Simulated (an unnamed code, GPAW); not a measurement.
BeZn3Te4: GLLB-SC, run from Python

These are simulated results from GPAW 26.7.0, not measurements. The cell was built from a prototype and was relaxed with r2SCAN in plane waves (unnamed code). It may be hypothetical. All runs are without spin polarisation.

The symmetry is I-42m (No. 121, tetragonal); a = 6.002 Å, c = 11.979 Å in the conventional setting, 26.97 Å³ an atom. Around Be lie 4 Te at 2.47 Å; around Te lie 1 Be at 2.47 Å and 3 Zn at 2.64–2.65 Å; around Zn lie 4 Te at 2.64 Å; around Zn lie 4 Te at 2.65 Å.

GLLB-SC is a model potential. Its fundamental gap is the Kohn-Sham gap plus a derivative discontinuity, which the script evaluates at the band edges among the listed k points. Its total energy isn't variational and serves nothing here.

run.py reads:

```python
import json
from ase import Atoms
from gpaw import GPAW, PW, FermiDirac

atoms = Atoms(['Be', 'Te', 'Zn', 'Te', 'Zn', 'Te', 'Zn', 'Te'],
              cell=[[-3.00076095, 3.00076095, 5.98934691], [3.00076095, -3.00076095, 5.98934691], [3.00076095, 3.00076095, -5.98934691]],
              scaled_positions=[[0.0, 0.0, 0.0], [0.356531214, 0.356531214, 0.473553823], [0.75, 0.25, 0.5], [0.117022609, 0.643468786, 0.0], [0.5, 0.5, 0.0], [0.882977391, 0.882977391, 0.526446177], [0.25, 0.75, 0.5], [0.643468786, 0.117022609, 0.0]],
              pbc=True)
calc = GPAW(mode=PW(400), xc='GLLBSC', kpts={'size': (4, 4, 4), 'gamma': True},
            occupations=FermiDirac(0.02), maxiter=100, legacy_gpaw=True, txt='gpaw.txt')
atoms.calc = calc
res = {'energy': atoms.get_potential_energy(force_consistent=True)}
res['electrons'] = calc.get_number_of_electrons()
res['k'] = calc.get_ibz_k_points().tolist()
res['levels'] = [calc.get_eigenvalues(kpt=i).tolist() for i in range(len(res['k']))]
points = [[0.0, 0.0, 0.0], [0.0, 0.0, 0.5], [0.25, 0.25, 0.25], [0.0, 0.5, 0.0], [0.5, 0.5, -0.5], [0.312754, 0.687246, -0.312754], [-0.312754, 0.312754, 0.312754], [-0.125509, 0.125509, 0.5], [0.5, 0.5, -0.125509]]
bands = calc.fixed_density(kpts=points, symmetry='off', nbands=round(res['electrons']) // 2 + 6, convergence={'bands': -2}, txt='bands.txt')
res['points'] = [bands.get_eigenvalues(kpt=i).tolist() for i in range(len(points))]
homo, lumo = bands.get_homo_lumo()
potential = calc.hamiltonian.xc.response.calculate_discontinuity_potential(homo, lumo)
res['discontinuity'] = bands.hamiltonian.xc.response.calculate_discontinuity(potential)
json.dump(res, open('results.json', 'w'))
print('free energy (eV):', round(res['energy'], 5))
```

Command: `python run.py`.

The log gpaw.txt, trimmed of paths, versions and times, then the last line on the terminal. An iter line gives the energy in eV and the logarithms of the changes of orbitals (plane waves alone) and density (c: converged):

```
___ ___ ___ _ _ _
 |   |   |_  | | | |

 | | | | | . | | | |

 |__ |  _|___|_____|  26.7.0
 |___|_|

Input parameters:
  kpts: {gamma: True,
         size: (4, 4, 4)}
  maxiter: 100
  mode: {ecut: 400.0,
         name: pw}
  occupations: {fixmagmom: False,
                name: fermi-dirac,
                width: 0.02}
  xc: GLLBSC

System changes: positions, numbers, cell, pbc, initial_charges, initial_magmoms

Initialize ...

species:
  Be:
    name:    Beryllium
    Z:       4.0
    valence: 2
    core:    2
    charge:  0.0  # [|e|]
    compensation charges:
      type: gauss
      rc: 0.25  # [Å]
      lmax: 2
    cutoffs:
      filter: 1.42  # [Å]
      core: 1.84  # [Å]
    projectors
    | kind |    occ | energy [eV] | rcut [Å] |

    |------|--------|-------------|----------|

    |   2s |  2.000 |      -8.330 |    0.794 |

    |   2p |  0.000 |      -4.422 |    0.794 |

    |    s |        |      18.882 |    0.794 |

    Using partial waves for Be as LCAO basis

  Te:
    name:    Tellurium
    Z:       52.0
    valence: 6
    core:    46
    charge:  0.0  # [|e|]
    compensation charges:
      type: gauss
      rc: 0.36  # [Å]
      lmax: 2
    cutoffs:
      filter: 2.09  # [Å]
      core: 3.17  # [Å]
    projectors
    | kind |    occ | energy [eV] | rcut [Å] |

    |------|--------|-------------|----------|

    |   5s |  2.000 |     -17.259 |    1.180 |

    |   5p |  4.000 |      -8.515 |    1.196 |

    |    s |        |       9.952 |    1.180 |

    |    p |        |      18.697 |    1.196 |

    |    d |        |       0.000 |    1.238 |

    Using partial waves for Te as LCAO basis

  Zn:
    name:    Zinc
    Z:       30.0
    valence: 12
    core:    18
    charge:  0.0  # [|e|]
    compensation charges:
      type: gauss
      rc: 0.37  # [Å]
      lmax: 2
    cutoffs:
      filter: 2.14  # [Å]
      core: 2.23  # [Å]
    projectors
    | kind |    occ | energy [eV] | rcut [Å] |

    |------|--------|-------------|----------|

    |   4s |  2.000 |      -8.797 |    1.286 |

    |   4p |  0.000 |      -3.452 |    1.270 |

    |   3d | 10.000 |     -13.837 |    1.180 |

    |    s |        |      18.415 |    1.286 |

    |    p |        |      23.759 |    1.270 |

    |    d |        |      13.374 |    1.180 |

    Using partial waves for Zn as LCAO basis

Reference energy: -885708.773000  # eV

Spin-paired calculation

Convergence criteria:
 Maximum [total energy] change in last 3 cyles: 0.0005 eV / valence electron
 Maximum integral of absolute [dens]ity change: 0.0001 electrons / valence electron
 Maximum integral of absolute [eigenst]ate change: 4e-08 eV^2 / valence electron
 Maximum number of scf [iter]ations: 100
 (Square brackets indicate name in SCF output, whereas a 'c' in
 the SCF output indicates the quantity has converged.)

Symmetries present (total): 8

  ( 1  0  0)  ( 1  0  0)  ( 0  1  0)  ( 0  1  0)  ( 0  0  1)  ( 0  0  1)
  ( 0  1  0)  ( 0  1  0)  ( 1  0  0)  ( 1  0  0)  (-1 -1 -1)  (-1 -1 -1)
  ( 0  0  1)  (-1 -1 -1)  ( 0  0  1)  (-1 -1 -1)  ( 1  0  0)  ( 0  1  0)

  (-1 -1 -1)  (-1 -1 -1)
  ( 0  0  1)  ( 0  0  1)
  ( 1  0  0)  ( 0  1  0)

64 k-points: 4 x 4 x 4 Monkhorst-Pack grid + [1/8,1/8,1/8]
[... 1 lines left out ...]
       k-points in crystal coordinates                weights
   0:     0.00000000    0.00000000    0.00000000          1/64
   1:     0.25000000   -0.25000000    0.00000000          4/64
   2:     0.25000000   -0.25000000    0.25000000          4/64
   3:     0.25000000    0.00000000    0.00000000          8/64
   4:     0.25000000    0.25000000   -0.25000000          2/64
   5:     0.25000000    0.25000000    0.25000000          2/64
   6:     0.50000000    0.00000000    0.25000000          8/64
   7:     0.50000000    0.00000000    0.50000000          4/64
   8:     0.50000000    0.25000000    0.25000000         16/64
   9:     0.50000000    0.25000000    0.50000000          8/64
          ...
  12:     0.50000000    0.50000000    0.50000000          1/64

Wave functions: Plane wave expansion
  Cutoff energy: 400.000 eV
  Number of coefficients (min, max): 3884, 3958
  Pulay-stress correction: 0.000000 eV/Ang^3 (de/decut=0.000000)
  Using FFTW library
  ScaLapack parameters: grid=1x1, blocksize=None
  Wavefunction extrapolation:
    Improved wavefunction reuse through dual PAW basis

Occupation numbers: Fermi-Dirac:
  width: 0.0200  # eV

Eigensolver
   Davidson(niter=2)

Densities:
  Coarse grid: 35*35*35 grid
  Fine grid: 70*70*70 grid
  Total Charge: 0.000000

Density mixing:
  Method: separate
  Backend: msr1
  Linear mixing parameter: 0.05
  old densities: 10
  Width of damping distribution: 1.1
  Damping of long wavelength oscillations: 20

Hamiltonian:
  XC and Coulomb potentials evaluated on a 70*70*70 grid
  Using the GLLBSC Exchange-Correlation functional
  External potential:
    NoExternalPotential

XC parameters: GLLBSC functional being used consists of
  -----------------------------------------------------------------------
  | Weight | Module     | Description                                   |

  -----------------------------------------------------------------------
  |  1.000 | SCREENING  | GGA_X_PBE_SOL with 2 nearest neighbor stencil |

  |  1.000 | RESPONSE   | eps=0.0500 eV                                 |

  |  1.000 | XC         | GGA_C_PBE_SOL with 2 nearest neighbor stencil |

  -----------------------------------------------------------------------

Total number of cores used: 1

Number of atoms: 8
Number of atomic orbitals: 47
Number of bands in calculation: 42
Number of valence electrons: 62
Bands to converge: occupied

... initialized

Initializing position-dependent things.

Density initialized from atomic densities
Creating initial wave functions:
  42 bands from LCAO basis set
Positions:
   0 Be     0.000000    0.000000    0.000000    ( 0.0000,  0.0000,  0.0000)
   1 Te     1.421022    1.421022    1.434500    ( 0.0000,  0.0000,  0.0000)
   2 Zn     0.000000    3.000761    2.994673    ( 0.0000,  0.0000,  0.0000)
   3 Te     1.579739   -1.579739    4.554847    ( 0.0000,  0.0000,  0.0000)
   4 Zn     0.000000    0.000000    5.989347    ( 0.0000,  0.0000,  0.0000)
   5 Te     1.579739    1.579739    7.423847    ( 0.0000,  0.0000,  0.0000)
   6 Zn     3.000761    0.000000    2.994673    ( 0.0000,  0.0000,  0.0000)
   7 Te    -1.579739    1.579739    4.554847    ( 0.0000,  0.0000,  0.0000)

Unit cell:
           periodic     x           y           z      points  spacing
  1. axis:    yes   -3.000761    3.000761    5.989347    35     0.1533
  2. axis:    yes    3.000761   -3.000761    5.989347    35     0.1533
  3. axis:    yes    3.000761    3.000761   -5.989347    35     0.1212

  Lengths:   7.340396   7.340396   7.340396
  Angles:  131.740927 131.740927  70.638513

Effective grid spacing dv^(1/3) = 0.1714

iter:   1   -24.582037
iter:   2   -26.143034   -0.89  -1.29
iter:   3   -42.800332   -0.10  -1.16
iter:   4   -25.136586   -0.17  -1.08
iter:   5   -26.032630   -1.94  -1.28
iter:   6   -28.451601   -1.71  -1.29
iter:   7   -27.080484   -2.15  -1.21
iter:   8   -26.267536   -1.39  -1.12
iter:   9   -26.120087   -2.49  -1.90
iter:  10   -26.171170   -3.41  -1.96
iter:  11   -26.164806   -4.12  -2.09
iter:  12   -26.144403c  -4.94  -2.35
iter:  13   -26.178812   -3.87  -2.33
iter:  14   -26.178998   -5.10  -3.23
iter:  15   -26.179657c  -5.84  -3.72
iter:  16   -26.175976c  -6.04  -3.97
iter:  17   -26.175974c  -6.77  -4.21c
iter:  18   -26.176251c  -7.28  -4.47c
iter:  19   -26.175449c  -7.88c -4.95c

Converged after 19 iterations.

Energy contributions relative to reference atoms: (reference = -885708.773000)

Kinetic:       +157.697640
Potential:     -138.532176
External:        +0.000000
XC:             -42.207800
Entropy (-ST):   -0.000000
Local:           -3.133114
SIC:             +0.000000
--------------------------
Free energy:    -26.175449
Extrapolated:   -26.175449

GLLBSC response reference energy: 3.33194 eV (from HOMO)

Showing only first 2 kpts
 Kpt  Band  Eigenvalues  Occupancy
  0    29      3.33201    2.00000
  0    30      3.33202    2.00000
  0    31      5.28265    0.00000
  0    32      5.60496    0.00000

  1    29      2.34608    2.00000
  1    30      3.11952    2.00000
  1    31      6.03586    0.00000
  1    32      6.44501    0.00000

Fermi level: 4.87382

Gap: 1.951 eV
Transition (v -> c):
  (s=0, k=0, n=30, [0.00, 0.00, 0.00]) -> (s=0, k=0, n=31, [0.00, 0.00, 0.00])
No difference between direct/indirect transitions

free energy (eV): -26.17545
```

The gap in the log is over the mesh alone; results.json adds the listed points. GLLB-SC gives a gap of 2.68 eV (1.951 eV Kohn-Sham over the listed points plus 0.727 eV discontinuity). On the same cell, plane-wave PBE (unnamed code, 6×6×6 k points and the special points) gives a gap of 1.74 eV and r2SCAN a gap of 2.29 eV; on shared hosts these took about 63 and 130 core-seconds on the 8-atom cell. Spin-orbit coupling, left out in all these runs, can cut or reorder the gap by tenths of an eV, up to about 1 eV with Pb or Bi.

Spin-orbit coupling is left out, which matters wherever the heavy atoms make up the band edges.
